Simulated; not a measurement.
# SrCrCuS (element-swapped structure): how the settings move a single-point run

Question: which choices in the input matter for SrCrCuS (element-swapped structure)?

Method: reference: DFT r2SCAN, plane waves, PAW, scalar-relativistic, no spin polarisation.

1 further run of the same task is left out (set aside as unsound or not needed).

### Step 1. The system as given

The structure is tetragonal, space group P4/nmm (No. 129). Conventional cell: a = 4.002 Å, b = 4.002 Å, c = 8.760 Å, α = 90.00°, β = 90.00°, γ = 90.00°. Sr (site symmetry 4mm) is surrounded by 4 Cu at 2.48 Å. Around S (site symmetry 4mm) lie 4 Cr at 2.47 Å. Around Cu (site symmetry -4m2) lie 4 Sr at 2.48 Å and 4 Cu at 2.83 Å. Cr (site symmetry -4m2) is surrounded by 4 S at 2.47 Å and 4 Cr at 2.83 Å.

Structure file:

```
Sr S Cu Cr
1.0
     4.00200    0.00000    0.00000
     0.00000    4.00200    0.00000
     0.00000    0.00000    8.75968
Sr S Cu Cr
2 2 2 2
Direct
  0.25000 0.25000 0.16770
  0.75000 0.75000 0.83230
  0.25000 0.25000 0.66480
  0.75000 0.75000 0.33520
  0.25000 0.75000 0.00000
  0.75000 0.25000 0.00000
  0.25000 0.75000 0.50000
  0.75000 0.25000 0.50000
```

### Step 2. Reference

Contents of input.yaml:

```yaml
crystal:
  lattice:
    - [4.001996, 0.0, 0.0]
    - [0.0, 4.001996, 0.0]
    - [0.0, 0.0, 8.759678]
  atoms:
    - { symbol: Sr, position: [0.25, 0.25, 0.1677] }
    - { symbol: Sr, position: [0.75, 0.75, 0.8323] }
    - { symbol: S, position: [0.25, 0.25, 0.6648] }
    - { symbol: S, position: [0.75, 0.75, 0.3352] }
    - { symbol: Cu, position: [0.25, 0.75, 0.0] }
    - { symbol: Cu, position: [0.75, 0.25, 0.0] }
    - { symbol: Cr, position: [0.25, 0.75, 0.5] }
    - { symbol: Cr, position: [0.75, 0.25, 0.5] }
  symmetry: { tolerance: 0.0003 }
kpoints:
  mp_grid: { grid: [5, 5, 2], shift: [0, 0, 0] }
magnetization:
  spin_polarized: false
scf:
  occupations: { method: fermi_dirac }
hamiltonian:
  pseudopotentials: { kind: paw }
  xc: r2scan
basis:
  ecutwfc: 500
output:
  forces: true
  stress: true
  eigenvalues: true
```

Command:

```
> dft run input.yaml --threads 1 --pin off --max-ram 2560MiB --backend cpu --events-out ev --progress --plain --runs-dir out
```

Standard output (excerpt; [...] marks lines left out):

```text
Warning: RAYON_NUM_THREADS=1 ignored (pool sized by the plan → 1); use --threads N
[...]
Pseudopotentials: kind: paw
Pseudopotential: Sr, paw, valence charge 10, recommended cutoff 500 eV (meta_gga), Sr.paw
Pseudopotential: S, paw, valence charge 6, recommended cutoff 500 eV (meta_gga), S.paw
Pseudopotential: Cu, paw, valence charge 19, recommended cutoff 500 eV (meta_gga), Cu.paw
Pseudopotential: Cr, paw, valence charge 14, recommended cutoff 500 eV (meta_gga), Cr.paw
Functional definition: r2SCAN
[...]
Crystal: 8 atoms, lattice volume = 140.295 Å³
Basis set: ecut = 500 eV, 3559 PW (Γ), exchange–correlation on 120×120×256 points (64 copies of the dense FFT grid, shifted against one another)
Bands: 59, of which v1, the nominal top of the filled ones, is band 49 counted from 1 (48 counted from 0)
Symmetry: 16 space group operations
Space group: P4/nmm (ITA 129), of the structure as read, at distance tolerance 1.6e-3 Å
k-points: 12 of 50
[...]
SCF iter   1: F=—  HF=-28946.500159 eV  |F-HF|=—  |Δ(HF+E_count)|=         —  Δρ=2.14e-2  dr2=4.41e-1  dr2_τ=8.02e-2  ethr=1.77e-3  ⟨swp⟩=8.8  Hψ=3231  notcnv=0
[...]
SCF iter  11: F=-28946.723741 eV  HF=-28946.723741 eV  |F-HF|=1.27e-8  |Δ(HF+E_count)|=   1.67e-7  Δρ=4.72e-6  dr2=4.51e-8  dr2_τ=1.29e-9  ethr=1.02e-10  ⟨swp⟩=5.5  Hψ=3190  notcnv=0
[...]
SCF converged after 11 iterations
Free energy (F): -28946.723741 eV
[...]
E sigma→0 (E₀):  -28946.623252 eV
Entropy (-TS):   -0.200979 eV (-25.122 meV/atom)
Fermi energy:    12.771719 eV
[...]
--- Forces (eV/Å), atoms counted from 1 ---
  atom   1  Sr     0.00000000     0.00000000     5.95119807
  atom   2  Sr     0.00000000     0.00000000    -5.95119807
  atom   3  S      0.00000000     0.00000000    -2.09651321
  atom   4  S      0.00000000     0.00000000     2.09651321
  atom   5  Cu     0.00000000     0.00000000     0.00000000
  atom   6  Cu     0.00000000     0.00000000     0.00000000
  atom   7  Cr    -0.00000000     0.00000000     0.00000000
  atom   8  Cr    -0.00000000     0.00000000     0.00000000
[...]
--- Stress (GPa, compression-positive) ---
        3.548254       0.000000       0.000000
        0.000000       3.548254       0.000000
        0.000000       0.000000      15.997451
  P = ⅓ Tr σ = 7.6980 GPa (76.980 kbar)
--- Band table (eV; the first three rows and the last of 12) ---
[...]
```

Wall time 19 s (1 thread of an x86-64 CPU, shared host); peak memory 0.76 GiB.

### Step 3. Changed: ecutrho_ratio 12

input.yaml: that of step 2 with these lines changed.

```diff
@@ -26,2 +26,3 @@
   ecutwfc: 500
+  ecutrho_ratio: 12
 output:
@@ -30 +31,5 @@
   eigenvalues: true
+  write_density: true
+  write_potential: true
+  elf: true
+  volumetric_format: npy
```

Command:

```
> dft run input.yaml --threads 1 --pin off --max-ram 2560MiB --backend cpu --events-out ev --progress --plain --runs-dir out
```

Standard output (excerpt; [...] marks lines left out):

```text
Warning: RAYON_NUM_THREADS=1 ignored (pool sized by the plan → 1); use --threads N
[...]
[... 6 set-up lines as earlier in the session ...]
[...]
Crystal: 8 atoms, lattice volume = 140.295 Å³
Basis set: ecut = 500 eV, 3559 PW (Γ), exchange–correlation on 216×216×480 points (64 copies of the dense FFT grid, shifted against one another)
Bands: 59, of which v1, the nominal top of the filled ones, is band 49 counted from 1 (48 counted from 0)
[... 1 set-up line as earlier in the session ...]
[...]
SCF converged after 11 iterations
Free energy (F): -28946.723738 eV
[...]
E sigma→0 (E₀):  -28946.623248 eV
Entropy (-TS):   -0.200980 eV (-25.122 meV/atom)
Fermi energy:    12.771720 eV
[...]
--- Forces (eV/Å), atoms counted from 1 ---
  atom   1  Sr     0.00000000     0.00000000     5.95118049
  atom   2  Sr     0.00000000     0.00000000    -5.95118049
  atom   3  S      0.00000000     0.00000000    -2.09651717
  atom   4  S      0.00000000     0.00000000     2.09651717
  atom   5  Cu     0.00000000     0.00000000     0.00000000
  atom   6  Cu     0.00000000     0.00000000     0.00000000
  atom   7  Cr     0.00000000     0.00000000    -0.00000000
  atom   8  Cr     0.00000000     0.00000000     0.00000000
[...]
--- Stress (GPa, compression-positive) ---
        3.548260       0.000000       0.000000
        0.000000       3.548260       0.000000
        0.000000       0.000000      15.997461
  P = ⅓ Tr σ = 7.6980 GPa (76.980 kbar)
--- Band table (eV; the first three rows and the last of 12) ---
[...]
```

Wall time 79 s (1 thread of an x86-64 CPU, shared host); peak memory 2.2 GiB.

Changing the numerical grids leaves the energy as it was (0.0 meV/atom).

### Step 4. Variant: pseudopotentials.source jth

input.yaml: that of step 2 with these lines changed.

```diff
@@ -22,3 +22,3 @@
 hamiltonian:
-  pseudopotentials: { kind: paw }
+  pseudopotentials: { kind: paw, source: jth }
   xc: r2scan
```

Command:

```
> dft run input.yaml --threads 1 --pin off --max-ram 2560MiB --backend cpu --events-out ev --progress --plain --runs-dir out
```

Standard output (excerpt; [...] marks lines left out):

```text
Warning: basis.ecutwfc = 500 eV is below the records' recommended 1350 eV, and the density's cutoff is lower with it unless basis.ecutrho_ratio is high enough to keep the records' density cutoff: compare with a run at a higher cutoff
Warning: <dir> the checks of this Sr dataset prove no rule for summing its radial tables, as where they were carried onto another mesh than they were made on, and Gregory's rule is taken, under which a leading mesh point left out moves its sums only by what lay on the interval it spanned. [...]
Warning: <dir> the checks of this S dataset prove no rule for summing its radial tables, as where they were carried onto another mesh than they were made on, and Gregory's rule is taken, under which a leading mesh point left out moves its sums only by what lay on the interval it spanned. [...]
Warning: <dir> the checks of this Cu dataset prove no rule for summing its radial tables, as where they were carried onto another mesh than they were made on, and Gregory's rule is taken, under which a leading mesh point left out moves its sums only by what lay on the interval it spanned. [...]
Warning: <dir> the checks of this Cr dataset prove no rule for summing its radial tables, as where they were carried onto another mesh than they were made on, and Gregory's rule is taken, under which a leading mesh point left out moves its sums only by what lay on the interval it spanned. [...]
Warning: RAYON_NUM_THREADS=1 ignored (pool sized by the plan → 1); use --threads N
[...]
[... 1 set-up line as earlier in the session ...]
[...]
[... 1 set-up line as earlier in the session ...]
[...]
Crystal: 8 atoms, lattice volume = 140.295 Å³
Basis set: ecut = 500 eV, 3559 PW (Γ), exchange–correlation on 120×120×256 points (64 copies of the dense FFT grid, shifted against one another)
Bands: 59, of which v1, the nominal top of the filled ones, is band 49 counted from 1 (48 counted from 0)
[... 2 set-up lines as earlier in the session ...]
k-points: 12 of 50
[...]
SCF iter   1: F=—  HF=-28956.573193 eV  |F-HF|=—  |Δ(HF+E_count)|=         —  Δρ=2.35e-1  dr2=3.47e2  dr2_τ=2.66e0  ethr=3.10e-3  ⟨swp⟩=8.2  Hψ=3690  notcnv=0
[...]
SCF iter  15: F=-28936.998088 eV  HF=-28936.998088 eV  |F-HF|=1.65e-8  |Δ(HF+E_count)|=   8.73e-8  Δρ=4.87e-6  dr2=3.68e-8  dr2_τ=1.89e-9  ethr=1.02e-10  ⟨swp⟩=10.7  Hψ=4243  notcnv=0
[...]
SCF converged after 15 iterations
Free energy (F): -28936.998088 eV
[...]
E sigma→0 (E₀):  -28936.897821 eV
Entropy (-TS):   -0.200534 eV (-25.067 meV/atom)
Fermi energy:    13.462359 eV
[...]
--- Forces (eV/Å), atoms counted from 1 ---
  atom   1  Sr     0.00000000     0.00000000     5.96393451
  atom   2  Sr     0.00000000     0.00000000    -5.96393451
  atom   3  S      0.00000000     0.00000000    -2.03956322
  atom   4  S      0.00000000     0.00000000     2.03956322
  atom   5  Cu     0.00000000     0.00000000    -0.00000000
  atom   6  Cu     0.00000000     0.00000000     0.00000000
  atom   7  Cr    -0.00000000     0.00000000     0.00000000
  atom   8  Cr    -0.00000000     0.00000000    -0.00000000
[...]
--- Stress (GPa, compression-positive) ---
        3.970288       0.000000       0.000000
        0.000000       3.970288       0.000000
        0.000000       0.000000      16.278818
  P = ⅓ Tr σ = 8.0731 GPa (80.731 kbar)
--- Band table (eV; the first three rows and the last of 12) ---
[...]
```

Run time: 41 s. Hardware: 1 thread, shared host; peak memory 0.7 GiB.

After a change of potentials the difference of the totals has no physical meaning; the pressure goes from 7.7 to 8.1 GPa. The cutoff is far under what these potentials recommend, so these values carry a basis error that can be large.

### Step 5. Changed: scf.algorithm direct_min, hubbard.sites [{species: Cr, l: d, u_eff: 1.0}], hubbard.double_counting fll

input.yaml: that of step 2 with these lines changed.

```diff
@@ -21,2 +21,3 @@
   occupations: { method: fermi_dirac }
+  algorithm: direct_min
 hamiltonian:
@@ -24,2 +25,3 @@
   xc: r2scan
+  hubbard: { sites: [{ species: Cr, l: d, u_eff: 1.0 }], double_counting: fll }
 basis:
```

Command:

```
> dft run input.yaml --threads 1 --pin off --max-ram 2560MiB --backend cpu --events-out ev --progress --plain --runs-dir out
```

Standard output (excerpt; [...] marks lines left out):

```text
Warning: RAYON_NUM_THREADS=1 ignored (pool sized by the plan → 1); use --threads N
Sr: projections on atomic orbitals take those of the free atom [Ar 3d10] 4s2 4p6 5s2, of charge +0.00 (hamiltonian.pseudopotentials.projection_atoms); the dataset's partial waves leave at most 2.8e-6 of an orbital's norm unspanned inside its sphere
S: projections on atomic orbitals take those of the free atom [Ne] 3s2 3p4, of charge +0.00 (hamiltonian.pseudopotentials.projection_atoms); the dataset's partial waves leave at most 1.6e-7 of an orbital's norm unspanned inside its sphere
Cu: projections on atomic orbitals take those of the free atom [Ne] 3s2 3p6 3d10 4s1, of charge +0.00 (hamiltonian.pseudopotentials.projection_atoms); the dataset's partial waves leave at most 2.0e-6 of an orbital's norm unspanned inside its sphere
[...]
Free energy (F): -28944.460061 eV
[...]
E sigma→0 (E₀):  -28944.368260 eV
Entropy (-TS):   -0.183602 eV (-22.950 meV/atom)
Fermi energy:    12.801645 eV
[...]
--- Forces (eV/Å), atoms counted from 1 ---
  atom   1  Sr    -0.00000000     0.00000000     5.91389307
  atom   2  Sr    -0.00000000     0.00000000    -5.91389307
  atom   3  S      0.00000000     0.00000000    -1.97513682
  atom   4  S      0.00000000     0.00000000     1.97513682
  atom   5  Cu     0.00000000     0.00000000     0.00000000
  atom   6  Cu     0.00000000     0.00000000    -0.00000000
  atom   7  Cr     0.00000000     0.00000000    -0.00000000
  atom   8  Cr     0.00000000     0.00000000    -0.00000000
[...]
--- Stress (GPa, compression-positive) ---
        3.910825       0.000000       0.000000
        0.000000       3.910825       0.000000
        0.000000       0.000000      16.746512
  P = ⅓ Tr σ = 8.1894 GPa (81.894 kbar)
--- Band table (eV; the first three rows and the last of 12) ---
[...]
Occupation matrices written to <dir>
```

It took 2.7 min on 1 thread of an x86-64 CPU, shared host; peak memory 0.92 GiB.

Changing the solver and Hubbard U moves the energy by +283.0 meV/atom, and the pressure goes from 7.7 to 8.2 GPa and the largest force goes from 5.95 to 5.91 eV/Å. The U term adds an energy of its own, so the shift says nothing about which run is better. Cost: 10 SCF cycles against 11, 2.7 min against 19 s.

### Step 6. Comparison

```tsv
run	ending	energy change	pressure (GPa)	gap (eV)	force (eV/Å)	cycles	time
reference	converged	0	7.7	0.00	5.95	11	19 s
1: ecutrho_ratio 12	converged	0.0 meV/atom	7.7	0.00	5.95	11	79 s
2: pseudopotentials.source jth	converged	not comparable	8.1	0.00	5.96	15	41 s
3: scf.algorithm direct_min, hubbard.sites [{species: Cr, l: d, u_eff: 1.0}], hubbard.double_counting fll	converged	+283.0 meV/atom (U changed: no physical gain or loss)	8.2	0.00	5.91	10	2.7 min
```

Times don't compare one to one where runs were asked for different outputs or read a saved state (see the inputs); cycles may leave out searches for a lower state.

Residual by cycle in the longest SCF loop of each run; runs are numbered as in the table. The quantity is the density residual dr2, in eV.

```tsv
cycle	reference	run 1	run 2	run 3
1	0.441	0.435	347	261
2	0.184	0.181	479	55.5
4	0.0594	0.0596	4.27	0.586
5	0.00341	0.00346	2.55	0.014
6	0.00503	0.00519	0.274	0.0013
7	0.00224	0.00228	0.242	8.9e-5
9	3.4e-6	4.0e-6	0.00443	6.5e-8
10	5.6e-6	5.5e-6	4.1e-4	3.2e-9
11	4.5e-8	4.2e-8	1.0e-4	-
12	-	-	2.5e-5	-
14	-	-	1.3e-6	-
15	-	-	3.7e-8	-
```

What this shows: «ecutrho_ratio 12» leaves the energy as it was. Run 2 ran under the cutoff that the potentials recommend, as the log warns, so basis error is mixed into its values, and swamps them where the cutoff is far short. A changed U is a change of model: its shifts are not errors of convergence. The reference leaves spin out although Cr and Cu can carry a moment, so its state need not be the lowest.

Caveats on the reference run: its mesh is coarse for a cell with so small a gap or none; the cell is far from equilibrium (8 GPa, forces up to 6.0 eV/Å), so its values aren't those of the relaxed material; the structure is made up and not relaxed.
